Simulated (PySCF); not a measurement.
# CH₉GeNOSi: core binding energies at several levels of theory

Aim: compute the core binding energies of CH₉GeNOSi (`CN[SiH2][O][GeH3]`) at several levels, and see how far they spread and what each costs.

Programs: PySCF 2.14.0, with density-fitted response routines of our own. Each step states its level of theory. These are calculated values for one molecule in the gas phase, unless marked as measured. Atoms are numbered from 0 throughout.

**1. The starting structure**

14 atoms, charge 0, multiplicity 1; geometry from: GFN2-xTB. The atoms were then displaced at random by about 0.01 Å, so the start is not that level's minimum.

Bonds of the start (Å): C0–N1 1.41, N1–Si2 1.70, Si2–O3 1.67, O3–Ge4 1.69, C0–H5 1.11, C0–H6 1.11, C0–H7 1.07, N1–H8 1.02, Si2–H9 1.48, Si2–H10 1.45, Ge4–H11 1.48, Ge4–H12 1.50, Ge4–H13 1.50.

**2. Relaxing the molecule at PBE0-D3(BJ)/def2-SVP**

The job: settings as JSON, then the geometry in Å.

```
{"job": {"xc": "PBE0", "basis": "def2-SVP", "d3": "d3bj", "grid": 1, "shake": 0.01, "kind": "geom"}, "charge": 0, "multiplicity": 1}
C     -2.658700    -0.152150     0.336020
N     -1.292930    -0.440050     0.528390
Si    -0.058140     0.682250     0.191580
O      1.339910    -0.082560     0.703260
Ge     2.953970    -0.371530     0.302110
H     -3.132900     0.375750     1.196040
H     -2.757640     0.539140    -0.521460
H     -3.229230    -1.031830     0.119350
H     -1.145380    -1.097030     1.293910
H     -0.064850     1.950670     0.954150
H     -0.038950     0.922480    -1.236470
H      3.013730    -1.165310    -0.947040
H      3.606550     0.973120     0.130230
H      3.457400    -1.118020     1.502220
```

On the command line:

```sh
$ OMP_NUM_THREADS=1 python probes_run.py task.json out
```

The driver reads the jobs from task.json and runs them one after another.

The log of the run:

```text
step   0  E = -2538.98646691  max force = 0.060547
step   1  E = -2538.99715320  max force = 0.018851
step   2  E = -2538.99829035  max force = 0.007214
step   3  E = -2538.99848798  max force = 0.001780
step   4  E = -2538.99857019  max force = 0.003095
step   5  E = -2538.99869844  max force = 0.002746
step   6  E = -2538.99895688  max force = 0.002119
step   7  E = -2538.99901241  max force = 0.001650
step   8  E = -2538.99913221  max force = 0.002300
step   9  E = -2538.99931893  max force = 0.003638
step  10  E = -2538.99945037  max force = 0.001682
step  11  E = -2538.99957755  max force = 0.002583
step  12  E = -2538.99970762  max force = 0.003890
step  13  E = -2538.99997496  max force = 0.004494
step  14  E = -2539.00092379  max force = 0.004235
step  15  E = -2539.00092429  max force = 0.003257
step  16  E = -2539.00162033  max force = 0.003538
step  17  E = -2539.00184400  max force = 0.003164
step  18  E = -2539.00270404  max force = 0.003265
step  19  E = -2539.00293078  max force = 0.002781
step  20  E = -2539.00305642  max force = 0.001346
step  21  E = -2539.00315084  max force = 0.001443
step  22  E = -2539.00324094  max force = 0.001403
step  23  E = -2539.00328774  max force = 0.000807
step  24  E = -2539.00331406  max force = 0.000286
step  25  E = -2539.00332265  max force = 0.000326
optimisation converged
```

Wall time 3.1 min (1 thread of Arm Neoverse V2, shared host); peak memory 0.55 GiB.

Step by step:

```
step  energy from step 0 (eV)  largest force component (eV/Å)
   0                   0.0000                          3.1135
   1                  -0.2908                          0.9694
   2                  -0.3217                          0.3710
   3                  -0.3271                          0.0915
   4                  -0.3293                          0.1592
   5                  -0.3328                          0.1412
   6                  -0.3399                          0.1090
   7                  -0.3414                          0.0848
   8                  -0.3446                          0.1183
   9                  -0.3497                          0.1871
  10                  -0.3533                          0.0865
  11                  -0.3568                          0.1328
  12                  -0.3603                          0.2000
  13                  -0.3676                          0.2311
  14                  -0.3934                          0.2178
  15                  -0.3934                          0.1675
  16                  -0.4123                          0.1819
  17                  -0.4184                          0.1627
  18                  -0.4418                          0.1679
  19                  -0.4480                          0.1430
  20                  -0.4514                          0.0692
  21                  -0.4540                          0.0742
  22                  -0.4564                          0.0721
  23                  -0.4577                          0.0415
  24                  -0.4584                          0.0147
  25                  -0.4587                          0.0168
```

Distances of close pairs at the start and the end, largest changes first:

```
   bond  before (Å)  after (Å)  change (Å)
 O3–Ge4       1.688      1.774      +0.086
Ge4–H11       1.481      1.542      +0.061
Si2–H10       1.448      1.498      +0.049
  C0–H7       1.071      1.107      +0.036
Ge4–H13       1.500      1.536      +0.036
Ge4–H12       1.504      1.539      +0.035
  C0–N1       1.409      1.442      +0.033
 N1–Si2       1.702      1.716      +0.014
```

The final coordinates are the input of the step that follows.

```
                         at the end point                value
  point group (found at 0.08 Å tolerance)                   C1
rotational constants (GHz, main isotopes)  6.357, 0.910, 0.836
                        dipole moment (D)                 0.91
```

**3. Core holes by ΔSCF: SCAN, X2C**

The job: settings as JSON, then the geometry in Å.

```
{"job": {"kind": "xps"}, "charge": 0, "multiplicity": 1}
C     -2.237084    -0.645626     0.279788
N     -1.594336     0.488027     0.896643
Si    -0.058824     1.116021     0.458159
O      1.232385     0.165187     0.898225
Ge     2.665170    -0.521057     0.109596
H     -3.331478    -0.513626     0.225790
H     -1.881220    -0.755694    -0.757248
H     -2.041128    -1.606752     0.792522
H     -1.948830     0.714975     1.819102
H      0.063576     2.429085     1.152788
H     -0.027259     1.249477    -1.033123
H      2.391434    -0.645678    -1.403151
H      3.861812     0.412602     0.366993
H      2.897903    -1.900400     0.745242
```

Method: delta-SCF UKS SCAN, pcX-2 on the ionised atom, pcseg-1 elsewhere, spin-free X2C.

The log of the run:

```text
ground state, core basis on atom 0 (C), 163 functions
  cycle   1  E = -2557.40424824  |g| = 8.32e-01
  cycle   2  E = -2556.80222501  |g| = 1.86e+00
  cycle   3  E = -2557.53404552  |g| = 2.18e-01
  cycle   4  E = -2557.54226111  |g| = 1.19e-01
  cycle   5  E = -2557.54543298  |g| = 2.49e-02
  cycle   6  E = -2557.54558518  |g| = 7.11e-03
  cycle   7  E = -2557.54559756  |g| = 1.46e-03
  cycle   8  E = -2557.54559886  |g| = 4.42e-04
  E(ground) = -2557.71748789 Eh
hole in C 1s of atom 0
  cycle   1  E = -2546.27673777  |g| = 1.50e+00
  cycle   2  E = -2544.90502214  |g| = 2.13e+00
  cycle   3  E = -2546.69073281  |g| = 5.43e-01
  cycle   4  E = -2546.74385778  |g| = 4.61e-01
  cycle   5  E = -2546.82451721  |g| = 1.17e-01
  cycle   6  E = -2546.82865380  |g| = 5.84e-02
  cycle   7  E = -2546.83002076  |g| = 9.98e-03
  cycle   8  E = -2546.83008607  |g| = 4.21e-03
  cycle   9  E = -2546.83010832  |g| = 1.87e-03
  cycle  10  E = -2546.83011146  |g| = 5.93e-04
  cycle  11  E = -2546.83011255  |g| = 1.67e-04
  E(ion) = -2547.00082701 Eh   <S^2> = 0.7707   hole on atom = 1.000   binding energy = 291.615 eV
ground state, core basis on atom 1 (N), 163 functions
  cycle   1  E = -2557.56048740  |g| = 7.43e-02
  cycle   2  E = -2557.56043297  |g| = 2.67e-02
  cycle   3  E = -2557.56038532  |g| = 3.12e-02
  cycle   4  E = -2557.56057837  |g| = 5.50e-03
  cycle   5  E = -2557.56058451  |g| = 9.47e-04
  cycle   6  E = -2557.56058434  |g| = 3.30e-04
  E(ground) = -2557.73104095 Eh
hole in N 1s of atom 1
  cycle   1  E = -2541.99242357  |g| = 1.87e+00
  cycle   2  E = -2541.29389379  |g| = 2.11e+00
  cycle   3  E = -2542.64048331  |g| = 4.15e-01
  cycle   4  E = -2542.66415530  |g| = 3.05e-01
  cycle   5  E = -2542.69865710  |g| = 7.90e-02
  cycle   6  E = -2542.70108547  |g| = 1.00e-02
  cycle   7  E = -2542.70113481  |g| = 4.11e-03
  cycle   8  E = -2542.70114167  |g| = 1.44e-03
  cycle   9  E = -2542.70114152  |g| = 6.46e-04
  cycle  10  E = -2542.70114414  |g| = 1.88e-04
  E(ion) = -2542.87079812 Eh   <S^2> = 0.7654   hole on atom = 1.000   binding energy = 404.368 eV
ground state, core basis on atom 2 (Si), 174 functions
  cycle   1  E = -2557.65115799  |g| = 2.90e-01
  cycle   2  E = -2557.65122797  |g| = 5.37e-02
  cycle   3  E = -2557.65122793  |g| = 4.36e-02
  cycle   4  E = -2557.65153556  |g| = 1.58e-02
  cycle   5  E = -2557.65158478  |g| = 2.54e-03
  cycle   6  E = -2557.65158756  |g| = 3.16e-04
  E(ground) = -2557.78241798 Eh
hole in Si 1s of atom 2
  cycle   1  E = -2488.71597087  |g| = 4.35e+00
  cycle   2  E = -2488.74702821  |g| = 2.19e+00
  cycle   3  E = -2489.36433801  |g| = 8.62e-01
  cycle   4  E = -2489.70862584  |g| = 3.57e-01
  cycle   5  E = -2489.75690324  |g| = 1.41e-01
  cycle   6  E = -2489.76667860  |g| = 2.54e-02
  cycle   7  E = -2489.76690503  |g| = 9.42e-03
  cycle   8  E = -2489.76695119  |g| = 3.34e-03
  cycle   9  E = -2489.76695515  |g| = 1.41e-03
  cycle  10  E = -2489.76695733  |g| = 6.24e-04
  cycle  11  E = -2489.76695712  |g| = 1.52e-04
  E(ion) = -2489.90631899 Eh   <S^2> = 0.7521   hole on atom = 1.000   binding energy = 1847.003 eV
hole in Si 2p of atom 2
  cycle   1  E = -2553.37925432  |g| = 1.24e+00
  cycle   2  E = -2553.21213430  |g| = 1.15e+00
  cycle   3  E = -2553.63658487  |g| = 3.53e-01
  cycle   4  E = -2553.69176270  |g| = 1.39e-01
  cycle   5  E = -2553.69955413  |g| = 4.50e-02
  cycle   6  E = -2553.70057668  |g| = 8.56e-03
  cycle   7  E = -2553.70059566  |g| = 5.91e-03
  cycle   8  E = -2553.70060911  |g| = 2.81e-03
  cycle   9  E = -2553.70061329  |g| = 4.65e-04
  E(ion) = -2553.84312827 Eh   <S^2> = 0.7517   hole on atom = 1.003   binding energy = 107.194 eV
  2p3/2 = 106.972 eV   2p1/2 = 107.596 eV
ground state, core basis on atom 3 (O), 163 functions
  cycle   1  E = -2557.57947996  |g| = 1.16e-01
  cycle   2  E = -2557.57564496  |g| = 1.62e-01
  cycle   3  E = -2557.57999872  |g| = 5.37e-02
  cycle   4  E = -2557.58050411  |g| = 5.74e-03
  cycle   5  E = -2557.58050566  |g| = 6.11e-04
  cycle   6  E = -2557.58050715  |g| = 1.62e-04
  E(ground) = -2557.74992590 Eh
hole in O 1s of atom 3
  cycle   1  E = -2536.99649515  |g| = 2.24e+00
  cycle   2  E = -2536.26088332  |g| = 2.34e+00
  cycle   3  E = -2537.71517602  |g| = 5.63e-01
  cycle   4  E = -2537.72327703  |g| = 4.85e-01
  cycle   5  E = -2537.84031805  |g| = 8.77e-02
  cycle   6  E = -2537.84382013  |g| = 1.40e-02
  cycle   7  E = -2537.84392737  |g| = 4.26e-03
  cycle   8  E = -2537.84394247  |g| = 1.58e-03
  cycle   9  E = -2537.84394424  |g| = 6.22e-04
  cycle  10  E = -2537.84394204  |g| = 2.25e-04
  E(ion) = -2538.01493217 Eh   <S^2> = 0.7635   hole on atom = 1.000   binding energy = 537.017 eV
```

Run time: 28 s. Hardware: 1 thread of Arm Neoverse V2, shared host; peak memory 0.59 GiB.

Binding energies by hole, beside the orbital energy of the ground state; the difference holds orbital relaxation and, for a density functional, its self-interaction error:

```
       hole  stands for                  environment  ΔSCF (eV; 2p as the shell's mean)  −ε (eV)   ⟨S²⟩
  C1s on C0          C0    methyl carbon bonded to N                             291.62    274.3  0.771
  N1s on N1          N1  nitrogen bonded to C, Si, H                             404.37    385.5  0.765
Si1s on Si2         Si2  silicon bonded to N, O, 2 H                            1847.00   1793.6  0.752
Si2p on Si2         Si2  silicon bonded to N, O, 2 H                             107.18     96.3  0.752
  O1s on O3          O3      oxygen bonded to Ge, Si                             537.02    516.1  0.763
```

With the spin-orbit splitting: Si2 2p3/2 106.97, 2p1/2 107.60 eV. The table gives each 2p level as the mean over the whole 2p shell (two parts 2p3/2, one part 2p1/2), which differs a little from the single hole in the log.

**4. Core holes by ΔSCF: B3LYP, X2C**

Same as in step 3 but for these lines:

```diff
@@ -1,2 +1,2 @@
-{"job": {"kind": "xps"}, "charge": 0, "multiplicity": 1}
+{"job": {"kind": "xps", "xc": "B3LYP"}, "charge": 0, "multiplicity": 1}
 C     -2.237084    -0.645626     0.279788
```

Method: delta-SCF UKS B3LYP, pcX-2 on the ionised atom, pcseg-1 elsewhere, spin-free X2C.

The log of the run:

```text
ground state, core basis on atom 0 (C), 163 functions
  cycle   1  E = -2557.60407808  |g| = 8.29e-01
  cycle   2  E = -2557.15226025  |g| = 1.69e+00
  cycle   3  E = -2557.73528112  |g| = 1.51e-01
  cycle   4  E = -2557.73865594  |g| = 9.49e-02
  cycle   5  E = -2557.74058006  |g| = 1.62e-02
  cycle   6  E = -2557.74064488  |g| = 4.34e-03
  cycle   7  E = -2557.74064958  |g| = 7.58e-04
  cycle   8  E = -2557.74065113  |g| = 1.58e-04
  E(ground) = -2557.74409249 Eh
hole in C 1s of atom 0
  cycle   1  E = -2546.47491637  |g| = 1.51e+00
  cycle   2  E = -2545.92979418  |g| = 1.75e+00
  cycle   3  E = -2546.99141562  |g| = 2.68e-01
  cycle   4  E = -2547.01759309  |g| = 9.47e-02
  cycle   5  E = -2547.02008160  |g| = 5.58e-02
  cycle   6  E = -2547.02125931  |g| = 5.31e-03
  cycle   7  E = -2547.02127795  |g| = 1.79e-03
  cycle   8  E = -2547.02128004  |g| = 1.11e-03
  cycle   9  E = -2547.02128094  |g| = 5.24e-04
  cycle  10  E = -2547.02128101  |g| = 1.23e-04
  E(ion) = -2547.02462389 Eh   <S^2> = 0.7603   hole on atom = 1.000   binding energy = 291.692 eV
ground state, core basis on atom 1 (N), 163 functions
  cycle   1  E = -2557.75405289  |g| = 5.32e-02
  cycle   2  E = -2557.75398419  |g| = 2.57e-02
  cycle   3  E = -2557.75398800  |g| = 2.57e-02
  cycle   4  E = -2557.75411549  |g| = 1.83e-03
  cycle   5  E = -2557.75411884  |g| = 6.46e-04
  cycle   6  E = -2557.75411899  |g| = 9.62e-05
  E(ground) = -2557.75750630 Eh
hole in N 1s of atom 1
  cycle   1  E = -2542.19637199  |g| = 1.88e+00
  cycle   2  E = -2541.67201637  |g| = 2.03e+00
  cycle   3  E = -2542.86426194  |g| = 3.13e-01
  cycle   4  E = -2542.88632034  |g| = 1.71e-01
  cycle   5  E = -2542.89666586  |g| = 4.85e-02
  cycle   6  E = -2542.89753796  |g| = 5.59e-03
  cycle   7  E = -2542.89755293  |g| = 2.20e-03
  cycle   8  E = -2542.89755259  |g| = 6.18e-04
  cycle   9  E = -2542.89755360  |g| = 2.06e-04
  E(ion) = -2542.90085265 Eh   <S^2> = 0.7585   hole on atom = 1.000   binding energy = 404.270 eV
ground state, core basis on atom 2 (Si), 174 functions
  cycle   1  E = -2557.81887228  |g| = 1.70e-01
  cycle   2  E = -2557.81895794  |g| = 5.35e-02
  cycle   3  E = -2557.81906255  |g| = 3.79e-02
  cycle   4  E = -2557.81930488  |g| = 1.41e-02
  cycle   5  E = -2557.81934703  |g| = 2.11e-03
  cycle   6  E = -2557.81934567  |g| = 5.55e-04
  cycle   7  E = -2557.81934576  |g| = 5.69e-05
  E(ground) = -2557.82283623 Eh
hole in Si 1s of atom 2
  cycle   1  E = -2488.92129632  |g| = 4.39e+00
  cycle   2  E = -2489.18733592  |g| = 2.05e+00
  cycle   3  E = -2489.74416954  |g| = 7.14e-01
  cycle   4  E = -2489.94435454  |g| = 3.23e-01
  cycle   5  E = -2489.98521195  |g| = 1.02e-01
  cycle   6  E = -2489.99018342  |g| = 1.33e-02
  cycle   7  E = -2489.99021220  |g| = 1.03e-02
  cycle   8  E = -2489.99025536  |g| = 2.28e-03
  cycle   9  E = -2489.99025683  |g| = 5.15e-04
  cycle  10  E = -2489.99025546  |g| = 1.43e-04
  E(ion) = -2489.99375578 Eh   <S^2> = 0.7516   hole on atom = 1.000   binding energy = 1845.723 eV
hole in Si 2p of atom 2
  cycle   1  E = -2553.55449345  |g| = 1.23e+00
  cycle   2  E = -2553.52271785  |g| = 1.04e+00
  cycle   3  E = -2553.84561234  |g| = 2.65e-01
  cycle   4  E = -2553.87390834  |g| = 1.10e-01
  cycle   5  E = -2553.87858071  |g| = 3.12e-02
  cycle   6  E = -2553.87904224  |g| = 6.98e-03
  cycle   7  E = -2553.87906089  |g| = 2.58e-03
  cycle   8  E = -2553.87905982  |g| = 7.56e-04
  cycle   9  E = -2553.87906125  |g| = 2.13e-04
  E(ion) = -2553.88255699 Eh   <S^2> = 0.7518   hole on atom = 1.002   binding energy = 107.220 eV
  2p3/2 = 106.997 eV   2p1/2 = 107.616 eV
ground state, core basis on atom 3 (O), 163 functions
  cycle   1  E = -2557.77339090  |g| = 7.63e-02
  cycle   2  E = -2557.77256758  |g| = 8.12e-02
  cycle   3  E = -2557.77353657  |g| = 3.79e-02
  cycle   4  E = -2557.77377928  |g| = 3.75e-03
  cycle   5  E = -2557.77378349  |g| = 4.90e-04
  E(ground) = -2557.77726834 Eh
hole in O 1s of atom 3
  cycle   1  E = -2537.20588021  |g| = 2.25e+00
  cycle   2  E = -2536.71203365  |g| = 2.26e+00
  cycle   3  E = -2537.99229868  |g| = 3.93e-01
  cycle   4  E = -2538.00788140  |g| = 2.95e-01
  cycle   5  E = -2538.04709573  |g| = 4.63e-02
  cycle   6  E = -2538.04794898  |g| = 4.89e-03
  cycle   7  E = -2538.04796119  |g| = 1.56e-03
  cycle   8  E = -2538.04796311  |g| = 5.43e-04
  cycle   9  E = -2538.04796380  |g| = 1.78e-04
  E(ion) = -2538.05155729 Eh   <S^2> = 0.7574   hole on atom = 1.000   binding energy = 536.764 eV
```

Wall time 45 s (1 thread of Arm Neoverse V2, shared host); peak memory 0.76 GiB.

The holes in one table. −ε is the ground-state orbital energy:

```
       hole  stands for                  environment  ΔSCF (eV; 2p as the shell's mean)  −ε (eV)   ⟨S²⟩
  C1s on C0          C0    methyl carbon bonded to N                             291.69    277.6  0.760
  N1s on N1          N1  nitrogen bonded to C, Si, H                             404.27    389.2  0.759
Si1s on Si2         Si2  silicon bonded to N, O, 2 H                            1845.72   1803.2  0.752
Si2p on Si2         Si2  silicon bonded to N, O, 2 H                             107.20     98.9  0.752
  O1s on O3          O3      oxygen bonded to Ge, Si                             536.76    520.3  0.757
```

With the spin-orbit splitting: Si2 2p3/2 107.00, 2p1/2 107.62 eV. The table gives each 2p level as the mean over the whole 2p shell (two parts 2p3/2, one part 2p1/2), which differs a little from the single hole in the log.

[end of part 1 of 3]
